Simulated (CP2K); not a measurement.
# B3H3O3 (SMILES B1OBOBO1) at B3LYP/6-31G(d) (spherical functions)

What is the energy change on altering one bond length of B3H3O3 at B3LYP/6-31G* (spherical functions)? 

Program for the calculation: CP2K 2026.2.

4 further runs of the same task are left out: 3 that didn't finish, 1 set aside as unsound or not needed.

### 1 The structure to begin with

B3H3O3: 9 atoms, total charge 0, spin state singlet. SMILES: `B1OBOBO1`. The coordinates come from a PBE0-D4/def2-TZVP relaxation. This is one conformer, not always the lowest.

Bond lengths: B1–O2 1.372 Å, O2–B3 1.372 Å, B3–O4 1.372 Å, O4–B5 1.372 Å, B1–O6 1.372 Å, B5–O6 1.372 Å, B1–H7 1.190 Å, B3–H8 1.190 Å, B5–H9 1.190 Å. Some angles: B1–O2–B3 120.3°, O2–B1–O6 119.7°, O2–B3–O4 119.7°, B3–O4–B5 120.3°, O4–B5–O6 119.7°, B1–O6–B5 120.3°, O2–B1–H7 120.2°, O6–B1–H7 120.2°, O2–B3–H8 120.2°, O4–B3–H8 120.2°.

### 2 A single-point energy at B3LYP/6-31G(d) (spherical functions)

molecule.inp reads:

```
&GLOBAL
  PROJECT_NAME molecule
  RUN_TYPE ENERGY
  PRINT_LEVEL MEDIUM
&END

&FORCE_EVAL
  METHOD Quickstep
  &DFT
    BASIS_SET_FILE_NAME ./6_31gs.basis
    POTENTIAL_FILE_NAME POTENTIAL
    CHARGE 0
    MULTIPLICITY 1
    &QS
      METHOD GAPW
      EPS_DEFAULT 1.0E-10
    &END
    &MGRID
      CUTOFF 280
      REL_CUTOFF 50
      NGRIDS 4
    &END
    &POISSON
      PERIODIC NONE
      POISSON_SOLVER MULTIPOLE
    &END
    &SCF
      SCF_GUESS ATOMIC
      EPS_SCF 1.0E-06
      MAX_SCF 50
      &OT ON
        MINIMIZER DIIS
        PRECONDITIONER FULL_ALL
      &END
      &OUTER_SCF
        EPS_SCF 1.0E-06
        MAX_SCF 8
      &END
    &END
    &XC
      &XC_FUNCTIONAL
        &HYB_GGA_XC_B3LYP
        &END
      &END
      &HF
        FRACTION 0.2
        &SCREENING
          EPS_SCHWARZ 1.0E-10
          SCREEN_ON_INITIAL_P F
        &END
        &INTERACTION_POTENTIAL
          POTENTIAL_TYPE COULOMB
        &END
        &MEMORY
          MAX_MEMORY 1050
        &END
      &END
    &END
    &PRINT
      &MOMENTS
        PERIODIC F
        REFERENCE COM
        MAX_MOMENT 1
      &END
      &MO_CUBES
        NLUMO 1
        NHOMO -1
        WRITE_CUBE F
      &END
      &LOWDIN ON
      &END
      &HIRSHFELD OFF
      &END
    &END
  &END
  &SUBSYS
    &CELL
      ABC [angstrom] 10.7 11.2 9
      PERIODIC NONE
    &END
    &COORD
      B      1.301600     0.115800    -0.424700
      O      0.612800    -1.053500    -0.624800
      B     -0.686900    -1.172700    -0.202300
      O     -1.297400    -0.115400     0.423200
      B     -0.614800     1.056900     0.626900
      O      0.684600     1.168900     0.201600
      H      2.429300     0.216200    -0.792600
      H     -1.281900    -2.188700    -0.377500
      H     -1.147300     1.972500     1.170100
    &END
    &TOPOLOGY
      &CENTER_COORDINATES
      &END
    &END
    &KIND B
      BASIS_SET 6-31Gs
      POTENTIAL ALL
      LEBEDEV_GRID 194
      RADIAL_GRID 100
    &END
    &KIND O
      BASIS_SET 6-31Gs
      POTENTIAL ALL
      LEBEDEV_GRID 194
      RADIAL_GRID 100
    &END
    &KIND H
      BASIS_SET 6-31Gs
      POTENTIAL ALL
      LEBEDEV_GRID 194
      RADIAL_GRID 100
    &END
  &END
&END
```

Launch:

```console
$ OMP_NUM_THREADS=1 cp2k.psmp -i molecule.inp -o molecule.out
```

What it wrote:

```text
CP2K| version string:                                       CP2K version 2026.2
[...]
 GLOBAL| Method name                                                        CP2K
[...]
 GLOBAL| Run type                                                         ENERGY
[...]
 DFT| Spin restricted Kohn-Sham (RKS) calculation                            RKS
 DFT| Multiplicity                                                             1
[...]
 DFT| Charge                                                                   0
[...]
 FUNCTIONAL| HYB_GGA_XC_B3LYP:
[...]
 QS| Method:                                                                GAPW
[...]
 QS| Density cutoff [a.u.]:                                                140.0
[...]
 QS| Relative density cutoff [a.u.]:                                        25.0
[...]
                             - Atoms:                                          9
[...]
                             - Spherical basis functions:                     90
[...]
 Number of electrons:                                                         42
[...]
     1 OT DIIS     0.15E+00    7.0     0.19201551      -293.5164113285 -2.94E+02
[...]
    22 OT DIIS     0.15E+00    3.1     0.00000051      -302.3169778101 -8.03E-10
  *** SCF run converged in    22 steps ***
[...]
  Overlap energy of the core charge distribution:               0.00003628381008
  Self energy of the core charge distribution:               -271.71879598663452
  Core Hamiltonian energy:                                    -36.62833013548265
  Hartree energy:                                              86.50048132404439
  Exchange-correlation energy:                                -12.64374449554531
  Hartree-Fock Exchange energy:                                -7.53779574521227
[...]
                     Mulliken Population Analysis
 #  Atom  Element  Kind  Atomic population                           Net charge
       1     B        1          4.620840                              0.379160
       2     O        2          8.343432                             -0.343432
       3     B        1          4.620667                              0.379333
       4     O        2          8.343572                             -0.343572
       5     B        1          4.620883                              0.379117
       6     O        2          8.343553                             -0.343553
       7     H        3          1.035476                             -0.035476
       8     H        3          1.035848                             -0.035848
       9     H        3          1.035729                             -0.035729
 # Total charge                             42.000000                 -0.000000
[...]
  Dipole moment [Debye]
    X=  0.3460273E-02 Y= -0.5544413E-03 Z= -0.2838627E-03  Total=      0.0035159
[...]
 WARNING : did not converge in ot_eigensolver
 number of iterations          299  exceeded maximum
 current gradient / target gradient   3.1660267456836211E-005  /    1.0000000000000001E-005
[...]
 HOMO - LUMO gap [eV] :    8.728314
 ENERGY| Total FORCE_EVAL ( QS ) energy [hartree]           -302.316977810132926
[...]
```

Run time: 81 s. Hardware: 1 thread of Intel Xeon at 2.70GHz, shared host; peak memory 0.7 GiB.

### 3 The distorted shape at the same level

molecule.inp reads:

```
&global
 project molecule
 run_type ENERGY
 print_level MEDIUM
&end

&force_eval
 method QUICKSTEP
 &dft
  basis_set_file_name ./6_31gs.basis
  potential_file_name POTENTIAL
  charge 0
  multiplicity 1
  # Quickstep
  &qs
   method GAPW
   eps_default 1.0E-10
  &end
  &mgrid
   cutoff 280
   rel_cutoff 50
   ngrids 4
  &end
  &poisson
   periodic NONE
   poisson_solver MULTIPOLE
  &end
  # self-consistent field
  &scf
   scf_guess ATOMIC
   eps_scf 1.0E-07
   max_scf 150
   added_mos 10
   &diagonalization
    algorithm STANDARD
   &end
   &mixing
    method DIRECT_P_MIXING
    alpha 0.4
   &end
  &end
  # functional
  &xc
   &xc_functional
    &hyb_gga_xc_b3lyp
    &end
   &end
   # exact exchange
   &hf
    fraction 0.2
    &screening
     eps_schwarz 1.0E-10
     screen_on_initial_p F
    &end
    &interaction_potential
     potential_type COULOMB
    &end
    &memory
     max_memory 1050
    &end
   &end
  &end
  # extra output
  &print
   &moments
    periodic F
    reference COM
    max_moment 1
   &end
   &mo ON
    energies T
    occupation_numbers T
    ndigits 6
    &each
     qs_scf 0
    &end
    add_last NUMERIC
   &end
   &lowdin ON
   &end
   &hirshfeld OFF
   &end
   &mo_molden ON
    ndigits 8
   &end
  &end
 &end
 &subsys
  &cell
   abc [angstrom] 10.8 11.6 9.2
   periodic NONE
  &end
  &coord
   SCALED T
   B    0.57349236   0.49957004   0.41856060
   O    0.50971458   0.39876832   0.39681060
   B    0.38937199   0.38849246   0.44273451
   O    0.33284421   0.47963901   0.51072364
   B    0.39604792   0.58069935   0.53286495
   O    0.51636273   0.59035453   0.48663668
   H    0.67790903   0.50822522   0.37857147
   H    0.33427940   0.30090625   0.42369103
   H    0.32209097   0.69909375   0.62142853
  &end
  &kind B
   basis_set 6-31Gs
   potential ALL
   lebedev_grid 194
   radial_grid 100
  &end
  &kind O
   basis_set 6-31Gs
   potential ALL
   lebedev_grid 194
   radial_grid 100
  &end
  &kind H
   basis_set 6-31Gs
   potential ALL
   lebedev_grid 194
   radial_grid 100
  &end
 &end
&end
```

Launch:

```console
$ OMP_NUM_THREADS=1 cp2k.psmp -i molecule.inp -o molecule.out
```

What it wrote:

```text
CP2K| version string:                                       CP2K version 2026.2
[...]
 GLOBAL| Method name                                                        CP2K
[...]
 GLOBAL| Run type                                                         ENERGY
[...]
 DFT| Spin restricted Kohn-Sham (RKS) calculation                            RKS
 DFT| Multiplicity                                                             1
[...]
 DFT| Charge                                                                   0
[...]
 FUNCTIONAL| HYB_GGA_XC_B3LYP:
[...]
 QS| Method:                                                                GAPW
[...]
 QS| Density cutoff [a.u.]:                                                140.0
[...]
 QS| Relative density cutoff [a.u.]:                                        25.0
[...]
                             - Atoms:                                          9
[...]
                             - Spherical basis functions:                     90
[...]
 Number of electrons:                                                         42
[...]
     1 P_Mix/Diag. 0.40E+00    9.8     0.82154803      -303.1973296369 -3.03E+02
[...]
    14 DIIS/Diag.  0.11E-06    3.5     0.00000008      -302.2462779413 -6.25E-13
  *** SCF run converged in    14 steps ***
[...]
  Overlap energy of the core charge distribution:               0.00003072067894
  Self energy of the core charge distribution:               -271.71879598663452
  Core Hamiltonian energy:                                    -36.90717024831785
  Hartree energy:                                              86.75938668942575
  Exchange-correlation energy:                                -12.54726442747929
  Hartree-Fock Exchange energy:                                -7.50880802809777
[...]
                     Mulliken Population Analysis
 #  Atom  Element  Kind  Atomic population                           Net charge
       1     B        1          4.621016                              0.378984
       2     O        2          8.340266                             -0.340266
       3     B        1          4.620802                              0.379198
       4     O        2          8.332406                             -0.332406
       5     B        1          4.600412                              0.399588
       6     O        2          8.332356                             -0.332356
       7     H        3          1.028030                             -0.028030
       8     H        3          1.028631                             -0.028631
       9     H        3          1.096080                             -0.096080
 # Total charge                             42.000000                  0.000000
[...]
  Dipole moment [Debye]
    X=  0.4515501E+00 Y= -0.7665303E+00 Z= -0.4605056E+00  Total=      1.0017642
 ENERGY| Total FORCE_EVAL ( QS ) energy [hartree]           -302.246277941296398
[...]
```

Run time: 63 s. Hardware: 1 thread of Intel Xeon at 2.70GHz, shared host; peak memory 0.74 GiB.

### 4 What came out

Level: B3LYP/6-31G* (spherical functions).

| quantity | value |
| --- | --- |
| first shape: total energy | -302.31698 Eh |
| first shape: dipole moment | 0.00 D |
| first shape: HOMO energy | -9.17 eV |
| first shape: LUMO energy | -0.45 eV |
| first shape: HOMO–LUMO gap | 8.73 eV |
| distorted shape: total energy | -302.24628 Eh |
| distorted shape: dipole moment | 1.00 D |
| distorted shape: HOMO energy | -8.11 eV |
| distorted shape: LUMO energy | -0.69 eV |
| distorted shape: HOMO–LUMO gap | 7.43 eV |
| energy change with the B5–H9 bond stretched from 1.190 to 1.786 Å | 1.924 eV |

With the B5–H9 bond stretched from 1.190 to 1.786 Å the energy rises by 1.92 eV (186 kJ/mol). The first shape isn't relaxed at this level, so the change isn't measured from a minimum.
